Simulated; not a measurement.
**MgSiH3NO: geometry optimisation**

The task: find the minimum of MgSiH3NO nearest to the start.

The runs use an electronic-structure code; RKS PBE0-D4/def2-SVP.

## (1) Where the work starts

7 atoms, charge 0, spin multiplicity 1.

Atoms are counted from 1 here; the program's logs count them from 0.

Bond lengths: O1–Si2 1.670 Å, O1–H5 0.977 Å, Si2–N3 1.599 Å, Si2–H6 1.494 Å, N3–Mg4 1.891 Å, Mg4–H7 1.704 Å. Angles: Si2–O1–H5 112.3°, O1–Si2–N3 127.5°, O1–Si2–H6 102.2°, N3–Si2–H6 130.3°, Si2–N3–Mg4 166.3°, N3–Mg4–H7 179.0°.

As a file:

```
O    -1.2001    1.6216    1.3171
Si   -0.0611    0.4402    1.0064
N     0.2004   -0.3208   -0.3749
Mg    0.8213   -1.4396   -1.7677
H    -1.7392    1.8322    0.5304
H     0.6186    0.3011    2.3299
H     1.3602   -2.4348   -3.0412
```

## (2) Relaxation

input.yaml

```yaml
crystal:
  periodic: [false, false, false]
  atoms:
    - { symbol: O, position_ang: [-1.200053, 1.621586, 1.317118] }
    - { symbol: Si, position_ang: [-0.06112, 0.440176, 1.006427] }
    - { symbol: "N", position_ang: [0.200442, -0.320756, -0.374927] }
    - { symbol: Mg, position_ang: [0.821263, -1.439574, -1.767722] }
    - { symbol: H, position_ang: [-1.739244, 1.832239, 0.530439] }
    - { symbol: H, position_ang: [0.618552, 0.301125, 2.329877] }
    - { symbol: H, position_ang: [1.360151, -2.434796, -3.041211] }
basis:
  gaussian: { orbitals: def2-SVP }
hamiltonian:
  xc: pbe0
  dispersion: d4
output:
  forces: true
relax:
  f_tol: 0.003
  max_steps: 120
```

Command:

```sh
> dft run input.yaml --threads 1 --pin off --max-ram 2560MiB --backend cpu --events-out ev --progress --plain --runs-dir out
```

Standard output (excerpt; [...] marks lines left out):

```text
Warning: RAYON_NUM_THREADS=1 ignored (pool sized by the plan → 1); use --threads N
[...]
Functional definition: PBE0
[...]
785 factors; integrals over basis functions are off by at most 3.5e-4 eV
[...]
mean field -16891.12202821 eV, -620.7372853230 hartree, gradient 1.3e-5 eV, S^2 0.000000; 0 other end points of the search recorded, 0 dependent functions left out
[...]
reference -16891.12206181 eV, -620.7372865579 hartree; 22, 22 occupied and 57, 57 virtual orbitals, 785 factors
relax step   1: F+E_penalty+E_count = -16891.24253361 eV  Δ(F+E_penalty+E_count) = +0.000e0 eV  max|allowed force component| = 6.158e-1 eV/Å  Δτ_max = 0.0000 Å  (27 SCF iters, accepted)
[...]
relax step   3: F+E_penalty+E_count = -16891.26296419 eV  Δ(F+E_penalty+E_count) = -4.013e-3 eV  max|allowed force component| = 3.895e-2 eV/Å  Δτ_max = 0.0135 Å  (32 SCF iters, accepted)
[...]
relax step   5: F+E_penalty+E_count = -16891.26217209 eV  Δ(F+E_penalty+E_count) = +1.053e-3 eV  max|allowed force component| = 2.657e-1 eV/Å  Δτ_max = 0.0504 Å  (30 SCF iters, rejected (line search))
[...]
relax step   7: F+E_penalty+E_count = -16891.26438039 eV  Δ(F+E_penalty+E_count) = -4.060e-4 eV  max|allowed force component| = 3.076e-2 eV/Å  Δτ_max = 0.0323 Å  (30 SCF iters, accepted)
[...]
relax step   9: F+E_penalty+E_count = -16891.26464926 eV  Δ(F+E_penalty+E_count) = -1.812e-5 eV  max|allowed force component| = 7.333e-3 eV/Å  Δτ_max = 0.0104 Å  (25 SCF iters, accepted)
[...]
relax step  10: F+E_penalty+E_count = -16891.26466189 eV  Δ(F+E_penalty+E_count) = -1.263e-5 eV  max|allowed force component| = 3.415e-3 eV/Å  Δτ_max = 0.0031 Å  (25 SCF iters, accepted)
[...]
relax step  11: F+E_penalty+E_count = -16891.26466365 eV  Δ(F+E_penalty+E_count) = -1.757e-6 eV  max|allowed force component| = 1.716e-3 eV/Å  Δτ_max = 0.0004 Å  (19 SCF iters, accepted)
785 factors; integrals over basis functions are off by at most 3.5e-4 eV
[...]
mean field -16891.14338970 eV, -620.7380703431 hartree, gradient 2.6e-5 eV, S^2 0.000000; 1 other end points of the search recorded, 0 dependent functions left out
[...]
reference -16891.14342321 eV, -620.7380715748 hartree; 22, 22 occupied and 57, 57 virtual orbitals, 785 factors
Total energy: -16891.26469716 eV, -620.7425283103 hartree
Atom 0 at    -1.194361     1.598994     1.261226 Å, force     0.000237    -0.000502    -0.000310 eV/Å
Atom 1 at    -0.048463     0.434231     1.024720 Å, force    -0.000261     0.000907     0.001716 eV/Å
Atom 2 at     0.265111    -0.363967    -0.302993 Å, force     0.000003    -0.000087    -0.000444 eV/Å
Atom 3 at     0.813189    -1.426576    -1.749322 Å, force     0.000173    -0.000403    -0.000549 eV/Å
Atom 4 at    -1.723110     1.797985     0.479100 Å, force    -0.000039     0.000120    -0.000046 eV/Å
Atom 5 at     0.593618     0.337618     2.357018 Å, force    -0.000070    -0.000103    -0.000498 eV/Å
Atom 6 at     1.294007    -2.378285    -3.069747 Å, force    -0.000043     0.000068     0.000130 eV/Å
Dipole moment:    -0.149826     0.168343     0.073359 e Å
```

Wall time 2.2 min (1 thread of Intel Xeon at 2.50GHz (Skylake/Cascade Lake), shared host); peak memory 0.16 GiB.

The steps of the relaxation: (the energy doesn't fall at every step)

| step | energy from step 1 (eV) | largest force component (eV/Å) |
| --- | --- | --- |
| 1 | 0.0000 | 0.6158 |
| 2 | -0.0164 | 0.2588 |
| 3 | -0.0204 | 0.0390 |
| 4 | -0.0207 | 0.0248 |
| 5 | -0.0196 | 0.2657 |
| 6 | -0.0214 | 0.0178 |
| 7 | -0.0218 | 0.0308 |
| 8 | -0.0221 | 0.0262 |
| 9 | -0.0221 | 0.0073 |
| 10 | -0.0221 | 0.0034 |
| 11 | -0.0221 | 0.0017 |

Bonds that changed most:

```
  bond  before (Å)  after (Å)  change (Å)
O1–Si2       1.670      1.651      -0.019
Si2–N3       1.599      1.581      -0.018
N3–Mg4       1.891      1.877      -0.015
Si2–H6       1.494      1.482      -0.012
 O1–H5       0.977      0.965      -0.012
Mg4–H7       1.704      1.697      -0.007
```

## (3) Summary of results

| quantity | value |
| --- | --- |
| energy gained | 0.0221 eV |
| root mean square move | 0.067 Å |
| dipole moment | 1.14 D |

Bond lengths: O1–Si2 1.651 Å, O1–H5 0.965 Å, Si2–N3 1.581 Å, Si2–H6 1.482 Å, N3–Mg4 1.877 Å, Mg4–H7 1.697 Å. Angles: Si2–O1–H5 114.2°, O1–Si2–N3 127.9°, O1–Si2–H6 102.6°, N3–Si2–H6 129.5°, Si2–N3–Mg4 172.5°, N3–Mg4–H7 179.3°. No frequencies were computed here.
